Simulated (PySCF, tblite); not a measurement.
# C₅H₁₆GeN₂: geometry, infrared bands and NMR shifts

What infrared bands and NMR shifts should C₅H₁₆GeN₂ (`CC[C@@H](C)[Ge@H]([NH2])[NH]C`) show?

Computed with tblite 0.8.0 and PySCF 2.14.0, with density-fitted response routines of our own, on a single molecule in the gas phase. Atoms are numbered from 0 throughout.

### 1 The molecule as given

24 atoms, charge 0, multiplicity 1; geometry from: force field or distance geometry start.

Bonds of the start (Å): C0–C1 1.53, C1–C2 1.56, C2–C3 1.53, C2–Ge4 1.96, Ge4–N5 1.87, Ge4–N6 1.87, N6–C7 1.46, C0–H8 1.11, C0–H9 1.12, C0–H10 1.10, C1–H11 1.11, C1–H12 1.10, C2–H13 1.10, C3–H14 1.10, C3–H15 1.12, C3–H16 1.11, Ge4–H17 1.54, N5–H18 1.05, N5–H19 1.05, N6–H20 1.04, C7–H21 1.12, C7–H22 1.11, C7–H23 1.10.

### 2 Relaxing the molecule with GFN2-xTB

The job: settings as JSON, then the geometry in Å.

```
{"job": {"kind": "relax", "xc": "GFN2-xTB", "basis": "xTB"}, "charge": 0, "multiplicity": 1}
C     -2.245100     0.918400     1.289600
C     -2.001000     0.267900    -0.075000
C     -0.655000    -0.514100    -0.103700
C     -0.577800    -1.341400    -1.392500
Ge     0.877600     0.703200    -0.008900
N      0.770100     1.953200    -1.399400
N      2.491400    -0.234700    -0.165700
C      2.599500    -1.186000     0.942800
H     -2.181900     0.167300     2.107400
H     -3.277300     1.360200     1.303400
H     -1.529100     1.735200     1.476100
H     -2.838300    -0.443700    -0.259600
H     -2.020400     1.039800    -0.851500
H     -0.611600    -1.201300     0.760200
H     -0.588600    -0.686000    -2.279900
H     -1.438100    -2.050400    -1.430300
H      0.355400    -1.949100    -1.381400
H      0.875600     1.448200     1.340300
H     -0.021400     2.592900    -1.161900
H      1.648800     2.532800    -1.337300
H      2.456300    -0.770100    -1.052700
H      1.774500    -1.939400     0.892500
H      3.570000    -1.717400     0.882500
H      2.554800    -0.665900     1.912800
```

Command:

```sh
OMP_NUM_THREADS=1 python probes_run.py task.json out
```

This one command runs all jobs of the session in turn.

Output:

```text
step      E/eV     max force
  0    -724.17781    1.435
  1    -724.33396    0.605
  2    -724.39281    0.503
  3    -724.41407    0.340
  4    -724.43592    0.362
  5    -724.45219    0.322
  6    -724.47004    0.282
  7    -724.48571    0.355
  8    -724.49995    0.288
  9    -724.50831    0.180
 10    -724.51343    0.159
 11    -724.51786    0.189
 12    -724.52290    0.206
 13    -724.52809    0.204
 14    -724.53260    0.126
 15    -724.53649    0.150
 16    -724.54035    0.186
 17    -724.54435    0.164
 18    -724.54809    0.147
 19    -724.55137    0.134
 20    -724.55456    0.144
 21    -724.55806    0.146
 22    -724.56175    0.184
 23    -724.56548    0.172
 24    -724.56927    0.116
 25    -724.57306    0.147
 26    -724.57662    0.148
 27    -724.57974    0.176
 28    -724.58245    0.154
 29    -724.58504    0.124
 30    -724.58752    0.119
 31    -724.58972    0.147
 32    -724.59162    0.156
 33    -724.59320    0.111
 34    -724.59450    0.073
 35    -724.59565    0.093
 36    -724.59664    0.122
 37    -724.59744    0.114
 38    -724.59809    0.073
 39    -724.59865    0.064
 40    -724.59913    0.086
 41    -724.59960    0.085
 42    -724.59998    0.052
 43    -724.60024    0.039
 44    -724.60050    0.043
 45    -724.60088    0.078
 46    -724.60144    0.096
 47    -724.60207    0.076
 48    -724.60256    0.043
 49    -724.60289    0.046
 50    -724.60322    0.047
 51    -724.60368    0.065
 52    -724.60421    0.061
 53    -724.60468    0.060
 54    -724.60506    0.057
 55    -724.60547    0.053
 56    -724.60604    0.066
 57    -724.60675    0.089
 58    -724.60744    0.074
 59    -724.60801    0.064
 60    -724.60838    0.089
 61    -724.60898    0.077
 62    -724.60949    0.045
 63    -724.60988    0.029
 64    -724.61002    0.032
 65    -724.61020    0.027
 66    -724.61033    0.028
 67    -724.61043    0.019
 68    -724.61050    0.020
 69    -724.61059    0.025
 70    -724.61068    0.021
 71    -724.61076    0.015
 72    -724.61083    0.017
 73    -724.61092    0.026
 74    -724.61104    0.031
 75    -724.61121    0.030
 76    -724.61137    0.025
 77    -724.61149    0.022
 78    -724.61158    0.023
 79    -724.61169    0.026
 80    -724.61183    0.034
 81    -724.61199    0.030
 82    -724.61212    0.022
 83    -724.61221    0.018
 84    -724.61230    0.023
 85    -724.61240    0.030
 86    -724.61250    0.024
 87    -724.61256    0.015
 88    -724.61261    0.015
 89    -724.61266    0.016
 90    -724.61272    0.017
 91    -724.61277    0.013
 92    -724.61282    0.015
 93    -724.61287    0.019
 94    -724.61295    0.021
 95    -724.61307    0.024
 96    -724.61322    0.024
 97    -724.61335    0.022
 98    -724.61346    0.021
 99    -724.61356    0.019
100    -724.61367    0.020
101    -724.61376    0.020
102    -724.61384    0.016
103    -724.61391    0.021
104    -724.61400    0.029
105    -724.61409    0.028
106    -724.61416    0.019
107    -724.61422    0.020
108    -724.61428    0.019
109    -724.61435    0.025
110    -724.61443    0.025
111    -724.61451    0.019
112    -724.61458    0.017
113    -724.61466    0.026
114    -724.61478    0.039
115    -724.61493    0.041
116    -724.61506    0.026
117    -724.61516    0.020
118    -724.61525    0.021
119    -724.61535    0.035
120    -724.61547    0.035
121    -724.61556    0.023
122    -724.61561    0.013
123    -724.61565    0.017
124    -724.61570    0.024
125    -724.61576    0.023
126    -724.61582    0.017
127    -724.61588    0.018
128    -724.61594    0.023
129    -724.61602    0.030
130    -724.61608    0.027
131    -724.61612    0.014
132    -724.61614    0.010
```

Along the way: (not every step is listed)

```csv
step,energy from step 0 (eV),largest force (eV/Å)
0,0.0000,1.4346
1,-0.1562,0.6054
2,-0.2150,0.5027
3,-0.2363,0.3395
4,-0.2581,0.3621
5,-0.2744,0.3223
6,-0.2922,0.2823
7,-0.3079,0.3545
8,-0.3221,0.2883
19,-0.3736,0.1336
30,-0.4097,0.1190
41,-0.4218,0.0848
52,-0.4264,0.0614
63,-0.4321,0.0295
74,-0.4332,0.0315
85,-0.4346,0.0296
96,-0.4354,0.0242
107,-0.4364,0.0195
118,-0.4374,0.0211
127,-0.4381,0.0177
128,-0.4381,0.0232
129,-0.4382,0.0303
130,-0.4383,0.0267
131,-0.4383,0.0136
132,-0.4383,0.0100
```

Distances of close pairs at the start and the end, largest changes first:

```csv
bond,before (Å),after (Å),change (Å)
C2–Ge4,1.960,2.023,+0.064
Ge4–N6,1.873,1.824,-0.050
Ge4–N5,1.873,1.824,-0.048
N5–H19,1.054,1.010,-0.045
N5–H18,1.045,1.009,-0.036
C0–H9,1.123,1.088,-0.035
C1–C2,1.557,1.525,-0.032
C3–H15,1.115,1.090,-0.025
```

The next job starts from the end point, and lists it.

### 3 Vibrational analysis with GFN2-xTB

The job: settings as JSON, then the geometry in Å.

```
{"job": {"kind": "ir", "xc": "GFN2-xTB", "basis": "xTB"}, "charge": 0, "multiplicity": 1}
C     -2.376314     1.095181     1.162654
C     -2.141511     0.287613    -0.105436
C     -0.860716    -0.538908    -0.052664
C     -0.712448    -1.368551    -1.321919
Ge     0.803137     0.586570     0.188726
N      0.805349     1.828340    -1.147825
N      2.418461    -0.219728    -0.068140
C      2.939945    -1.229399     0.832517
H     -2.383670     0.441600     2.032592
H     -3.330413     1.616113     1.115049
H     -1.587250     1.834397     1.296970
H     -2.988931    -0.388133    -0.261930
H     -2.098412     0.960280    -0.965457
H     -0.928160    -1.217101     0.804242
H     -0.592986    -0.714760    -2.184562
H     -1.589890    -1.994448    -1.484445
H      0.160981    -2.016566    -1.260295
H      0.948136     1.138659     1.612507
H      0.001735     2.436899    -1.199022
H      1.638750     2.395725    -1.204173
H      2.608720    -0.463307    -1.030938
H      2.525231    -2.229913     0.660761
H      4.026569    -1.287434     0.735093
H      2.701952    -0.933364     1.853252
```

Output:

```text
mode    cm-1     km/mol
  1      33.4      0.01
  2      59.3      0.52
  3      93.4      0.36
  4     125.8      1.22
  5     130.5      1.65
  6     148.8      0.38
  7     182.6      1.46
  8     194.0      6.19
  9     207.3     20.24
 10     222.8      0.81
 11     234.9      4.34
 12     273.4     12.67
 13     287.8      7.15
 14     343.6      3.52
 15     443.4      1.84
 16     486.5     56.21
 17     515.3    132.52
 18     545.0    237.55
 19     606.0     81.01
 20     643.5     35.37
 21     661.2    142.12
 22     717.9     96.50
 23     772.1    143.49
 24     832.5      1.90
 25     892.9      2.34
 26     975.9      5.80
 27    1022.8     11.31
 28    1048.2     30.81
 29    1054.6      9.38
 30    1071.8      0.54
 31    1103.9     42.46
 32    1119.0     26.57
 33    1119.8      1.03
 34    1168.0      2.31
 35    1228.0      1.59
 36    1270.0      3.44
 37    1298.7      2.38
 38    1325.8     37.06
 39    1352.1      3.63
 40    1410.4      0.23
 41    1413.9      3.45
 42    1419.9      4.26
 43    1488.3     20.57
 44    1491.0      4.85
 45    1496.5      4.44
 46    1497.9      1.65
 47    1499.9      3.89
 48    1502.0      0.53
 49    1504.7      9.52
 50    1505.8      2.31
 51    1752.3    545.74
 52    2885.8     73.02
 53    2912.5     53.05
 54    2932.1     70.79
 55    2959.0     76.55
 56    2965.1     38.60
 57    2994.3     60.98
 58    3004.9     44.91
 59    3005.4     39.23
 60    3005.6     61.55
 61    3015.0     26.89
 62    3025.1     56.07
 63    3029.2     34.72
 64    3402.6      9.16
 65    3432.7      0.07
 66    3462.3      3.34
```

The strongest bands and the atoms that carry them (share of the mass-weighted mode):

```csv
cm⁻¹,km/mol,atoms
515,132.5,"N6 28 %, H20 19 %, Ge4 13 %, N5 11 %"
545,237.6,"N5 31 %, H19 15 %, C2 14 %, H18 12 %"
606,81.0,"H17 35 %, H20 29 %, N6 13 %"
661,142.1,"N5 26 %, H18 23 %, H17 18 %, H19 18 %"
718,96.5,"H17 73 %, N6 11 %"
772,143.5,"H19 42 %, H18 39 %, N5 12 %"
1752,545.7,H17 98 %
2959,76.5,H22 91 %
```

### 4 Nuclear shieldings: PBE0/pcSseg-1

Settings changed since step 3:

```diff
@@ -1,2 +1,2 @@
-{"job": {"kind": "ir", "xc": "GFN2-xTB", "basis": "xTB"}, "charge": 0, "multiplicity": 1}
+{"job": {"kind": "nmr", "xc": "PBE0", "basis": "pcSseg-1"}, "charge": 0, "multiplicity": 1}
 C     -2.376314     1.095181     1.162654
```

Method: GIAO PBE0/pcSseg-1 NMR shielding, non-relativistic, gas phase.

Output:

```text
coarse grid: 83112 points
cycle   1  E = -2385.6628233942  dE = -1.177e-01  |g| = 1.046e+00  |ddm| = 4.256e+00
cycle   2  E = -2385.5758855248  dE =  8.694e-02  |g| = 1.205e+00  |ddm| = 1.415e+00
cycle   3  E = -2385.7927756776  dE = -2.169e-01  |g| = 1.321e-01  |ddm| = 9.188e-01
cycle   4  E = -2385.7959610235  dE = -3.185e-03  |g| = 5.419e-02  |ddm| = 1.365e-01
cycle   5  E = -2385.7965200617  dE = -5.590e-04  |g| = 9.227e-03  |ddm| = 4.790e-02
cycle   6  E = -2385.7965394448  dE = -1.938e-05  |g| = 3.022e-03  |ddm| = 1.262e-02
cycle   7  E = -2385.7965415554  dE = -2.111e-06  |g| = 7.400e-04  |ddm| = 3.133e-03
final grid: 177016 points
cycle   8  E = -2385.7965285734  dE = -1.199e-07  |g| = 9.402e-04  |ddm| = 3.390e-03
cycle   9  E = -2385.7965283411  dE =  2.323e-07  |g| = 1.397e-03  |ddm| = 2.085e-03
cycle  10  E = -2385.7965287792  dE = -4.381e-07  |g| = 1.075e-04  |ddm| = 1.229e-03
cycle  11  E = -2385.7965287818  dE = -2.656e-09  |g| = 2.070e-05  |ddm| = 1.169e-04
cycle  12  E = -2385.7965287819  dE = -6.821e-11  |g| = 4.435e-06  |ddm| = 1.674e-05
converged SCF energy = -2385.7965287819

GIAO shielding tensors (ppm)
atom      isotropic    diamagn.    paramagn.     s11        s22        s33       span
  0 C      169.091     248.099     -79.009    159.373    164.133    183.766     24.393
  1 C      154.554     248.609     -94.055    138.386    152.511    172.767     34.381
  2 C      153.052     252.652     -99.600    144.388    154.120    160.649     16.261
  3 C      168.276     248.862     -80.586    153.863    163.906    187.057     33.194
  4 Ge    1308.251    2758.556   -1450.304   1222.144   1314.171   1388.440    166.297
  5 N      268.108     319.913     -51.805    227.775    269.967    306.582     78.808
  6 N      249.751     328.292     -78.541    205.403    258.061    285.789     80.387
  7 C      154.049     243.035     -88.986    128.918    146.407    186.823     57.904
  8 H       30.704      30.664       0.040     26.697     28.785     36.630      9.933
  9 H       30.474      28.065       2.410     25.784     27.201     38.438     12.654
 10 H       30.587      31.731      -1.144     25.048     32.177     34.536      9.488
 11 H       30.080      31.506      -1.426     24.616     29.246     36.378     11.762
 12 H       30.356      33.330      -2.974     27.317     29.844     33.907      6.590
 13 H       30.573      35.590      -5.017     27.666     29.170     34.884      7.218
 14 H       30.359      32.200      -1.841     25.876     29.852     35.349      9.472
 15 H       30.661      30.950      -0.289     25.926     27.937     38.120     12.194
 16 H       30.374      32.458      -2.084     24.392     29.890     36.841     12.449
 17 H       26.112      31.556      -5.444     19.292     21.918     37.127     17.834
 18 H       32.070      33.586      -1.516     22.440     29.247     44.522     22.082
 19 H       31.879      31.659       0.220     23.060     27.710     44.866     21.806
 20 H       31.904      35.694      -3.790     22.663     30.988     42.060     19.397
 21 H       28.851      29.960      -1.108     22.601     27.576     36.378     13.777
 22 H       28.729      26.628       2.101     22.961     26.089     37.136     14.175
 23 H       29.138      29.778      -0.640     24.668     27.128     35.620     10.952
```

Wall time 2 min (1 thread of Arm Neoverse N1, shared host); peak memory 1.1 GiB.

The references, computed at this level on geometries of the same kind, shield at (ppm): 1H TMS 31.72, 13C TMS 186.9, 15N NH3 267.7, 73Ge GeMe4 1331. Their shielding less the atom's gives the shift. The references are single molecules in the gas phase, so shifts against H2O, NH3, PH3, H3PO4 or CFCl3 are not on the usual liquid scales and can be off by tens of ppm. Atoms listed in one row are averaged.

```csv
atoms,environment,σ (ppm),δ (ppm)
C2,sp3 CH bonded to Ge,153.1,33.9
C7,methyl carbon bonded to N,154.0,32.9
C1,sp3 CH2,154.6,32.4
C3,methyl carbon,168.3,18.6
C0,methyl carbon,169.1,17.8
H17,"hydrogen on a germanium bonded to C, 2 N",26.11,5.60
"H21, H22, H23",hydrogen on a methyl carbon bonded to N,28.91,2.81
H11,hydrogen on an sp3 CH2,30.08,1.64
H12,hydrogen on an sp3 CH2,30.36,1.36
"H14, H15, H16",hydrogen on a methyl carbon,30.46,1.25
H13,hydrogen on an sp3 CH bonded to Ge,30.57,1.14
"H8, H9, H10",hydrogen on a methyl carbon,30.59,1.13
H20,"hydrogen on a nitrogen bonded to C, Ge",31.90,-0.19
"H18, H19",hydrogen on a nitrogen bonded to Ge,31.97,-0.26
Ge4,"germanium bonded to C, 2 N, H",1308,23
N6,"nitrogen bonded to C, Ge, H",249.8,18.0
N5,"nitrogen bonded to Ge, 2 H",268.1,-0.4
```

Charges from the same density, by scheme (e):

```csv
atoms,Mulliken,IAO,Hirshfeld,ESP fit
C0,-0.26,-0.41,-0.12,-0.33
C1,-0.22,-0.24,-0.07,0.00
C2,-0.59,-0.34,-0.10,0.24
C3,-0.20,-0.41,-0.13,-0.60
Ge4,0.97,0.96,0.43,0.54
N5,-0.68,-0.81,-0.33,-1.04
N6,-0.75,-0.64,-0.26,-0.60
C7,-0.09,-0.30,-0.08,-0.18
```

Mayer bond orders: C0–C1 1.06, C1–C2 1.00, C2–C3 1.02, C2–Ge4 0.83, Ge4–N5 0.91, Ge4–N6 0.90, N6–C7 0.98.

### 5 Outcome

```
                                                              quantity                                                       value
                             strongest single infrared mode (GFN2-xTB)                                       1752 cm⁻¹, 546 km/mol
                                          zero-point energy (GFN2-xTB)                                              128.4 kcal/mol
                                13C shifts against TMS (PBE0/pcSseg-1)                            33.9, 32.9, 32.4, 18.6, 17.8 ppm
1H shifts against TMS (PBE0/pcSseg-1, means over atoms taken as alike)  5.60, 2.81, 1.64, 1.36, 1.25, 1.14, 1.13, -0.19, -0.26 ppm
                             73Ge shifts against GeMe4 (PBE0/pcSseg-1)                                                      23 ppm
                                15N shifts against NH3 (PBE0/pcSseg-1)                                              18.0, -0.4 ppm
```

In words: The optimisation took 132 steps and gained 0.438 eV; among the close pairs (by a distance rule), C2–Ge4 changed most, from 1.960 to 2.023 Å. All 66 modes are real, so the xTB geometry is a minimum. The strongest single mode, at 1752 cm⁻¹, moves mainly H17. GFN2-xTB is a fitted tight-binding method: band positions and strengths are rough. Its intensities can rank the bands wrongly. At PBE0/pcSseg-1: The widest tensor belongs to Ge4: span 166 ppm, with a paramagnetic part of -1450 ppm. Spin-orbit coupling is left out, which matters for shieldings and couplings at and beside the heavy atoms.
